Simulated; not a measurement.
Predict the output of the script below (unnamed code's Python interface).

`run_bend.py`
```python
# -*- coding: utf-8 -*-
"""Bending curve of CH5ClOSn."""

import dft as az
from ase import Atoms


def main():
    atoms = Atoms(["C", "O", "Sn", "Cl", "H", "H", "H", "H", "H"], positions=[
        (0.6936, 1.062, -0.597),
        (0.8679, -0.2767, -0.6834),
        (-0.4542, -1.1534, 0.5377),
        (-2.5264, -0.9489, -0.324),
        (0.8278, 1.4754, 0.4042),
        (1.3554, 1.6368, -1.2895),
        (-0.3593, 1.3588, -0.937),
        (0.0297, -2.8315, 0.7069),
        (-0.3459, -0.3688, 2.1649),
    ])

    # start the scan from a relaxed geometry
    first = (
        az.Crystal.molecule_from_ase(atoms).calculation()
        .basis(gaussian="def2-SVP")  # the orbital basis, by name
        .functional("pbe0")
        .relax(force_tolerance=0.02, max_steps=80)
    )
    atoms.positions = first.run(threads=1, pin="off").report["positions_ang"]

    rows = []
    for angle in [85, 95, 105, 115, 125, 140, 160]:
        bent = atoms.copy()
        bent.set_angle(2, 1, 0, angle, indices=[0, 4, 5, 6])
        calc = az.Crystal.molecule_from_ase(bent).calculation()
        calc = calc.basis(gaussian="def2-SVP").correlation("mp2")
        rows.append((angle, calc.run(threads=1, pin="off").report["free_energy_ev"]))
    floor = min(e for _, e in rows)
    for angle, e in rows:
        print(f"angle Sn2-O1-C0 = {angle:3d} deg   {1000 * (e - floor):9.1f} meV")


if __name__ == "__main__":
    main()
```

```console
$ python run_bend.py
angle Sn2-O1-C0 =  85 deg      1254.2 meV
angle Sn2-O1-C0 =  95 deg       500.5 meV
angle Sn2-O1-C0 = 105 deg       150.5 meV
angle Sn2-O1-C0 = 115 deg        14.4 meV
angle Sn2-O1-C0 = 125 deg         0.0 meV
angle Sn2-O1-C0 = 140 deg       105.0 meV
angle Sn2-O1-C0 = 160 deg       325.1 meV
```

The scan is rigid, and the energies are electronic, in a modest basis. The zero is the lowest point of the grid, which needn't be the minimum. def2 sets replace the cores of elements past krypton by effective core potentials. The start is relaxed with a density functional and scanned with the wavefunction method, so it isn't exactly that method's minimum. Finished in 64 s on 1 thread of Arm Neoverse V1, on a shared host, peak memory 0.29 GiB.
